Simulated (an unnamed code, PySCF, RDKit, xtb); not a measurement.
**Isomers of Si2H4O2F2, a sample narrowed down**

A sample of isomers of Si2H4O2F2 is drawn. Aim: find which of them has the lowest free energy at 298.15 K, then its properties. The sample is small against all isomers, and the most stable one of this formula need not be in it.

The funnel: GFN2-xTB relaxations, single points with a density functional, relaxations at PBE0-D3(BJ)/def2-SVP, harmonic vibrations, and a last energy at a higher level. All values are calculated.

7 further runs of the same task are left out: 7 set aside as unsound or not needed.

### Step 1. Drawing up candidates

Isomers were drawn by moving bonds and hydrogen atoms under normal valences; this is a sample, not all of them. O–O, O–halogen and N–halogen bonds and N–N–N chains are not drawn. That gives 8 candidates.

```tsv
label	SMILES	spin
c185	O[Si@H](F)[Si@@H](O)F	singlet
c205	O[Si](F)(F)O[SiH3]	singlet
c588	O[SiH2]O[SiH](F)F	singlet
c625	O[SiH](O)[SiH](F)F	singlet
c674	O[Si@H](F)[Si@H](O)F	singlet
c734	O[Si](O)(F)[SiH2]F	singlet
c807	O[SiH2][Si](O)(F)F	singlet
c914	O[Si@H](F)O[SiH2]F	singlet
```

Candidates are built by distance geometry, with a force field where one applies, in up to four conformers (letters a to d). 4 starts with atoms placed at random are added, to find patterns that the rules miss.

### Step 2. Cheap relaxation of all starts

All 28 starts are relaxed the same way. One of them, c015 (atoms placed at random), in full:

start.xyz

```xyz
10
c015
F     -0.831640     0.577790    -1.336230
F     -0.254600     0.902400     1.551170
O      0.133340     0.960460    -0.907990
O     -0.890260    -0.602680    -0.909390
Si     0.912170    -0.040370     0.352160
Si    -1.726890     1.499960     0.172200
H      0.455380    -1.518290    -0.645690
H      0.631610     1.308150    -1.808980
H     -1.411100    -1.555600    -1.172050
H      1.155620    -0.138580    -1.467420
```

The run is started by

```
$ xtb start.xyz --gfn 2 --opt
```

Log (excerpt; [...] marks lines left out):

```text
* xtb version 6.7.1
[...]
          :  # basis functions                  40          :
[...]
          :  # electrons                        38          :
[...]
          :  Hamiltonian                  GFN2-xTB          :
[...]
          :  net charge                          0          :
          :  unpaired electrons                  0          :
[...]
   *** convergence criteria satisfied after 27 iterations ***
[...]
   *** GEOMETRY OPTIMIZATION CONVERGED AFTER 80 ITERATIONS ***
[...]
   *** convergence criteria satisfied after 3 iterations ***
[...]
         ::                     SUMMARY                     ::
         :::::::::::::::::::::::::::::::::::::::::::::::::::::
         :: total energy             -23.178581535413 Eh    ::
         :: gradient norm              0.000711954028 Eh/a0 ::
         :: HOMO-LUMO gap              3.271293078134 eV    ::
         ::.................................................::
         :: SCC energy               -23.256223442209 Eh    ::
         :: -> isotropic ES            0.082497052971 Eh    ::
         :: -> anisotropic ES         -0.007527063136 Eh    ::
         :: -> anisotropic XC         -0.024820768469 Eh    ::
         :: -> dispersion             -0.007345411613 Eh    ::
         :: repulsion energy           0.077641906797 Eh    ::
         :: add. restraining           0.000000000000 Eh    ::
         :: total charge              -0.000000000000 e     ::
         :::::::::::::::::::::::::::::::::::::::::::::::::::::
[...]
        19        2.0000           -0.3261539              -8.8751 (HOMO)
        20                         -0.2059360              -5.6038 (LUMO)
[...]
          | TOTAL ENERGY              -23.178581535413 Eh   |
          | GRADIENT NORM               0.000711954028 Eh/α |
          | HOMO-LUMO GAP               3.271293078134 eV   |
           -------------------------------------------------
[...]
```

### Step 3. The minima found

28 of the 28 relaxations converged; 6 ended on a minimum already found. 22 distinct structures remain:

```tsv
label	start	SMILES after	spin	energy (kcal/mol)	note
c914a	drawn	O[Si@H](F)O[SiH2]F	singlet	0.0	
c914d	drawn	O[Si@H](F)O[SiH2]F	singlet	0.0	
c941	random	O[Si@H](F)O[SiH2]F	singlet	0.1	
c914c	drawn	O[Si@H](F)O[SiH2]F	singlet	0.1	
c914b	drawn	O[Si@H](F)O[SiH2]F	singlet	0.2	
c588a	drawn	O[SiH2]O[SiH](F)F	singlet	0.9	
c588b	drawn	O[SiH2]O[SiH](F)F	singlet	1.3	
c205a	drawn	O[Si](F)(F)O[SiH3]	singlet	9.2	
c205b	drawn	O[Si](F)(F)O[SiH3]	singlet	9.2	
c185b	drawn	O[Si@H](F)[Si@@H](O)F	singlet	42.2	
c674b	drawn	O[Si@H](F)[Si@H](O)F	singlet	42.4	
c674d	drawn	O[Si@H](F)[Si@H](O)F	singlet	43.2	
c625d	drawn	O[SiH](O)[SiH](F)F	singlet	43.3	
c734a	drawn	O[Si](O)(F)[SiH2]F	singlet	46.6	
c625c	drawn	O[SiH](O)[SiH](F)F	singlet	47.2	
c807b	drawn	O[SiH2][Si](O)(F)F	singlet	47.5	
c807d	drawn	O[SiH2][Si](O)(F)F	singlet	47.6	
c734b	drawn	O[Si](O)(F)[SiH2]F	singlet	47.7	
c807c	drawn	O[SiH2][Si](O)(F)F	singlet	47.9	
c238	random	[F][SiH].[OH][SiH]([OH])[F] ‡	singlet	77.3	fell apart
c911	random	[F][Si][F].[OH2].[O][SiH2] ‡	singlet	103.5	fell apart
c015	random	[F][Si]([F])[OH][SiH].[OH2] ‡	singlet	138.2	loosely bound
```

‡ marks the bonded skeleton alone, with all bonds drawn single: no Lewis structure was assigned that passes a check against the bond lengths.

### Step 4. Single points on the low minima

A choice of the minima (the low ones first, few conformers of a pattern, up to a cap) and the lowest that fell apart get a single point at r2SCAN-D4/def2-SVP on the tight-binding geometry, and one at HF/STO-3G for comparison. The lowest singlets are also tried as triplets at the same geometry (label ending in t). Within 30 kcal/mol but not screened, among others: c941, c914c, c914b. The first, c914a:

input.yaml

```yaml
crystal:
  periodic: [false, false, false]
  atoms:
    - {symbol: F, position_ang: [0.692710, 1.979879, -0.076833]}
    - {symbol: F, position_ang: [-2.353125, -0.212602, -2.664223]}
    - {symbol: O, position_ang: [1.083680, 3.416112, -2.226730]}
    - {symbol: O, position_ang: [-0.140655, 1.062659, -2.302275]}
    - {symbol: Si, position_ang: [0.055735, 2.436479, -1.480941]}
    - {symbol: Si, position_ang: [-0.762620, -0.397684, -2.573666]}
    - {symbol: H, position_ang: [1.997023, 3.192251, -2.392347]}
    - {symbol: H, position_ang: [-1.162722, 3.165883, -1.275021]}
    - {symbol: H, position_ang: [-0.291942, -0.774562, -3.891098]}
    - {symbol: H, position_ang: [-0.527849, -1.279714, -1.448322]}
basis:
  gaussian: {orbitals: def2-SVP}
hamiltonian: {xc: {name: r2SCAN}, dispersion: d4}
scf: {lower_state_search: off}
```

The run is started by

```
$ dft run input.yaml --threads 2 --pin off --max-ram 4350MiB --events-out events.jsonl --progress --plain --runs-dir runs
```

Log (excerpt; [...] marks lines left out):

```text
Warning: RAYON_NUM_THREADS=2 ignored (pool sized by the plan → 2); use --threads N
Functional definition: r2SCAN
  name "r2SCAN"
[...]
1206 factors; their error is unknown
[...]
mean field -25336.81332132 eV, -931.1107156496 hartree, gradient 4.0e-6 eV, S^2 0.000000; 0 other end points of the search recorded, 0 dependent functions left out
reference -25336.81333172 eV, -931.1107160318 hartree; 33, 33 occupied and 79, 79 virtual orbitals, 1206 factors
Total energy: -25336.86823120 eV, -931.1127335506 hartree
Checks for a lower state left out: stability, starts, cluster_reference, orbital_swaps, neighbouring_geometries, increment
```

It took 0.92 s on 2 threads of Intel Xeon 6975P-C (Granite Rapids), shared host.

Relative energies in kcal/mol, each column from its lowest structure that stays in one piece:

```tsv
label	SMILES	spin	GFN2-xTB	HF/STO-3G	r2SCAN-D4/def2-SVP
c205b	O[Si](F)(F)O[SiH3]	singlet	9.2	0.0	0.0
c205a	O[Si](F)(F)O[SiH3]	singlet	9.2	0.3	0.2
c914d	O[Si@H](F)O[SiH2]F	singlet	0.0	4.4	0.7
c914a	O[Si@H](F)O[SiH2]F	singlet	0.0	4.7	0.8
c588a	O[SiH2]O[SiH](F)F	singlet	0.9	6.4	1.6
c588b	O[SiH2]O[SiH](F)F	singlet	1.3	5.8	2.0
c238	[F][SiH].[OH][SiH]([OH])[F] ‡	singlet	77.3	79.5	74.0
c205bt	O[Si](F)(F)O[SiH3]	triplet	–	–	168.9
c914dt	O[Si@H](F)O[SiH2]F	triplet	–	–	183.7
```

‡ marks the bonded skeleton alone, with all bonds drawn single: no Lewis structure was assigned that passes a check against the bond lengths.

[end of part 1 of 4]
